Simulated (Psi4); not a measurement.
# C3F6 (SMILES FC(F)=C(F)C(F)(F)F): PBE0/def2-TZVP (density fitting)

Aim: the vertical ionisation energy of C3F6 at PBE0/def2-TZVP (density fitting), from 2 runs. 

The results are computed with Psi4 1.11.

## Step 1: The structure to begin with

The species is C3F6 (9 atoms), meant as a singlet with charge 0. SMILES: `FC(F)=C(F)C(F)(F)F`. The shape is that of a PBE0-D4/def2-TZVP optimisation.

Bond lengths: F1–C2 1.301 Å, C2–F3 1.303 Å, C2–C4 1.326 Å, C4–F5 1.331 Å, C4–C6 1.496 Å, C6–F7 1.336 Å, C6–F8 1.336 Å, C6–F9 1.328 Å. Some angles: F1–C2–F3 112.0°, F1–C2–C4 125.6°, F3–C2–C4 122.4°, C2–C4–F5 119.2°, C2–C4–C6 127.4°, F5–C4–C6 113.4°, C4–C6–F7 110.5°, C4–C6–F8 110.5°, C4–C6–F9 111.9°, F7–C6–F8 107.1°.

## Step 2: Energy and forces at PBE0/def2-TZVP (density fitting)

File input.dat:

```
memory 2.2 GB

molecule system {
  0 1
  F      2.023520    -0.271130     0.593250
  C      1.311770    -0.079850    -0.478440
  F      2.048190    -0.035240    -1.552840
  C     -0.006940     0.057990    -0.514960
  F     -0.607110     0.248910    -1.687470
  C     -0.955770     0.025720     0.641250
  F     -1.850240    -0.954150     0.485310
  F     -1.637730     1.171760     0.718770
  F     -0.325700    -0.164010     1.795120
  units angstrom
  symmetry c1
}

set basis def2-TZVP
set puream true
set e_convergence 1e-09
set d_convergence 1e-08
set scf_type df
set dft_radial_points 99
set dft_spherical_points 590

energy_value, wavefunction = gradient("pbe0", return_wfn=True)
oeprop(wavefunction, "MAYER_INDICES", "QUADRUPOLE", "MULLIKEN_CHARGES", title="PBE0")
print_variables()
```

The run is started by

```
$ psi4 input.dat output.dat -n 1
```

output.dat:

```text
[...]
  Running in c1 symmetry.
[...]
  Nuclear repulsion =  512.614789638362709
[...]
  Multiplicity = 1
[...]
  Nalpha       = 36
  Nbeta        = 36
[...]
    Number of basis functions: 279
[...]
   @DF-RKS iter   1:  -712.82920436558118   -5.43778e-02   2.19068e-03 DIIS/ADIIS
[...]
   @DF-RKS iter  12:  -712.95104673217634   -6.36646e-12   3.34143e-09 DIIS
[...]
    Orbital Energies [Eh]
    ---------------------
    Doubly Occupied:
       1A    -24.852867     2A    -24.851040     3A    -24.829204
       4A    -24.824905     5A    -24.821863     6A    -24.821852
       7A    -10.503079     8A    -10.436552     9A    -10.354040
      10A     -1.378944    11A     -1.372423    12A     -1.314302
      13A     -1.303392    14A     -1.286892    15A     -1.280709
      16A     -0.871800    17A     -0.773360    18A     -0.704602
      19A     -0.665961    20A     -0.654631    21A     -0.639986
      22A     -0.630848    23A     -0.603515    24A     -0.593130
      25A     -0.527680    26A     -0.515760    27A     -0.511215
      28A     -0.508677    29A     -0.505522    30A     -0.499968
      31A     -0.490491    32A     -0.469027    33A     -0.467283
      34A     -0.450406    35A     -0.423706    36A     -0.305021
[...]
  @DF-RKS Final Energy:  -712.95104673217634
   => Energetics <=
    Nuclear Repulsion Energy =            512.6147896383627085
    One-Electron Energy =               -2008.6800188443653497
    Two-Electron Energy =                 842.5688807413295081
    DFT Exchange-Correlation Energy =     -59.4546982675032325
    Empirical Dispersion Energy =           0.0000000000000000
    VV10 Nonlocal Energy =                  0.0000000000000000
    Total Energy =                       -712.9510467321763372
[...]
  -Total Gradient:
     Atom            X                  Y                   Z
    ------   -----------------  -----------------  -----------------
       1       -0.000160481310     0.000017069000    -0.000039979816
       2       -0.000116074328     0.000005201035     0.000056736007
       3       -0.000141701834     0.000003833495     0.000101539424
       4       -0.000010045953    -0.000002908918     0.000038983433
       5        0.000048662898    -0.000017824368     0.000131419618
       6        0.000078583533    -0.000008429611    -0.000061046530
       7        0.000132181264     0.000060730210    -0.000037717518
       8        0.000112803793    -0.000071832008    -0.000052346550
       9        0.000037109837     0.000014613812    -0.000124442175
[...]
 Multipole Moments:
 ------------------------------------------------------------------------------------
     Multipole            Electronic (a.u.)      Nuclear  (a.u.)        Total (a.u.)
 ------------------------------------------------------------------------------------
 L = 1.  Multiply by 2.5417464519 to convert [e a0] to [Debye]
 Dipole X            :          0.1877748            0.2371042            0.4248790
 Dipole Y            :         -0.0383149            0.0026219           -0.0356929
 Dipole Z            :          0.1736123           -0.2391986           -0.0655863
 Magnitude           :                                                    0.4313904
 L = 2.  Multiply by 1.3450342976 to convert [e a0^2] to [Debye ang]
 Quadrupole XX       :       -569.4301337          534.3028293          -35.1273044
 Quadrupole XY       :         30.9491345          -30.8102196            0.1389149
[...]
  Mulliken Charges: (a.u.)
   Center  Symbol    Alpha    Beta     Spin     Total
       1     F     4.55882  4.55882  0.00000 -0.11764
       2     C     2.82624  2.82624  0.00000  0.34752
       3     F     4.56142  4.56142  0.00000 -0.12284
       4     C     2.98515  2.98515  0.00000  0.02970
       5     F     4.57895  4.57895  0.00000 -0.15789
       6     C     2.77512  2.77512  0.00000  0.44975
       7     F     4.57172  4.57172  0.00000 -0.14344
       8     F     4.57171  4.57171  0.00000 -0.14342
       9     F     4.57087  4.57087  0.00000 -0.14175
   Total alpha = 36.00000, Total beta = 36.00000, Total charge =  0.00000
[...]
```

It took 70 s on 1 thread of AMD EPYC 7R43 (Zen 3), shared host; peak memory 1.5 GiB.

## Step 3: The doublet cation: a single-point energy at UPBE0/def2-TZVP (density fitting)

File job.in:

```
memory 2200 MB

molecule {
  1 2
  F      2.023520    -0.271130     0.593250
  C      1.311770    -0.079850    -0.478440
  F      2.048190    -0.035240    -1.552840
  C     -0.006940     0.057990    -0.514960
  F     -0.607110     0.248910    -1.687470
  C     -0.955770     0.025720     0.641250
  F     -1.850240    -0.954150     0.485310
  F     -1.637730     1.171760     0.718770
  F     -0.325700    -0.164010     1.795120
  symmetry c1
}

set globals {
  reference uks
  puream true
  e_convergence 1e-09
  d_convergence 1e-08
  scf_type df
  dft_radial_points 99
  dft_spherical_points 590
  maxiter 100
}

energy('pbe0/def2-TZVP')
```

The run is started by

```
$ psi4 -i job.in -o job.out -n 1
```

job.out:

```text
[...]
  Running in c1 symmetry.
[...]
  Nuclear repulsion =  512.614789638362709
[...]
  Multiplicity = 2
[...]
  Nalpha       = 36
  Nbeta        = 35
[...]
    Number of basis functions: 279
[...]
   @DF-UKS iter   1:  -712.47977729488082    2.95049e-01   1.81593e-03 DIIS/ADIIS
[...]
   @DF-UKS iter  15:  -712.55548746929048   -6.59384e-12   3.92845e-09 DIIS
[...]
   @S^2 Observed:                7.523601736E-01
[...]
    Orbital Energies [Eh]
    ---------------------
    Alpha Occupied:
       1A    -25.134580     2A    -25.130861     3A    -25.122304
       4A    -25.029537     5A    -25.024181     6A    -25.024158
       7A    -10.763160     8A    -10.724973     9A    -10.688351
      10A     -1.647922    11A     -1.597211    12A     -1.583204
      13A     -1.573222    14A     -1.486751    15A     -1.479844
      16A     -1.185322    17A     -1.025764    18A     -0.960319
      19A     -0.921844    20A     -0.903601    21A     -0.884083
      22A     -0.864714    23A     -0.838930    24A     -0.834644
      25A     -0.806696    26A     -0.781370    27A     -0.777900
      28A     -0.757094    29A     -0.747758    30A     -0.705621
      31A     -0.705434    32A     -0.669110    33A     -0.667991
      34A     -0.659506    35A     -0.644681    36A     -0.618174
[...]
  @DF-UKS Final Energy:  -712.55548746929048
   => Energetics <=
    Nuclear Repulsion Energy =            512.6147896383627085
    One-Electron Energy =               -1991.1111788603695913
    Two-Electron Energy =                 825.0613698101902855
    DFT Exchange-Correlation Energy =     -59.1204680574739427
    Empirical Dispersion Energy =           0.0000000000000000
    VV10 Nonlocal Energy =                  0.0000000000000000
    Total Energy =                       -712.5554874692904832
  UHF NO Occupations:
  HONO-2 :   34  A 1.9997163
  HONO-1 :   35  A 1.9995774
[...]
 Multipole Moments:
 ------------------------------------------------------------------------------------
     Multipole            Electronic (a.u.)      Nuclear  (a.u.)        Total (a.u.)
 ------------------------------------------------------------------------------------
 L = 1.  Multiply by 2.5417464519 to convert [e a0] to [Debye]
 Dipole X            :          1.0456708            0.2371042            1.2827751
 Dipole Y            :         -0.0361169            0.0026219           -0.0334950
 Dipole Z            :         -0.6295613           -0.2391986           -0.8687599
 Magnitude           :                                                    1.5496379
[...]
```

Run time: 2.1 min. Hardware: 1 thread of AMD EPYC 7R43 (Zen 3), shared host; peak memory 1.5 GiB.

## Step 4: Outcome

At PBE0/def2-TZVP (density fitting):

| quantity | value |
| --- | --- |
| singlet C3F6: total energy | -712.95105 Eh |
| singlet C3F6: dipole moment | 1.10 D |
| singlet C3F6: HOMO energy | -8.30 eV |
| singlet C3F6: LUMO energy | -0.44 eV |
| singlet C3F6: HOMO–LUMO gap | 7.86 eV |
| singlet C3F6: largest force on an atom | 0.009 eV/Å |
| doublet cation: total energy | -712.55549 Eh |
| doublet cation: HOMO energy (highest over α and β) | -16.82 eV |
| doublet cation: LUMO energy (lowest over α and β) | -13.19 eV |
| doublet cation: ⟨S²⟩ | 0.752 |
| vertical ionisation energy (to the doublet cation) | 10.764 eV |

The vertical ionisation energy comes to 10.76 eV (248 kcal/mol). The negative HOMO energy of the first species, 8.30 eV, lies 2.46 eV below that difference.
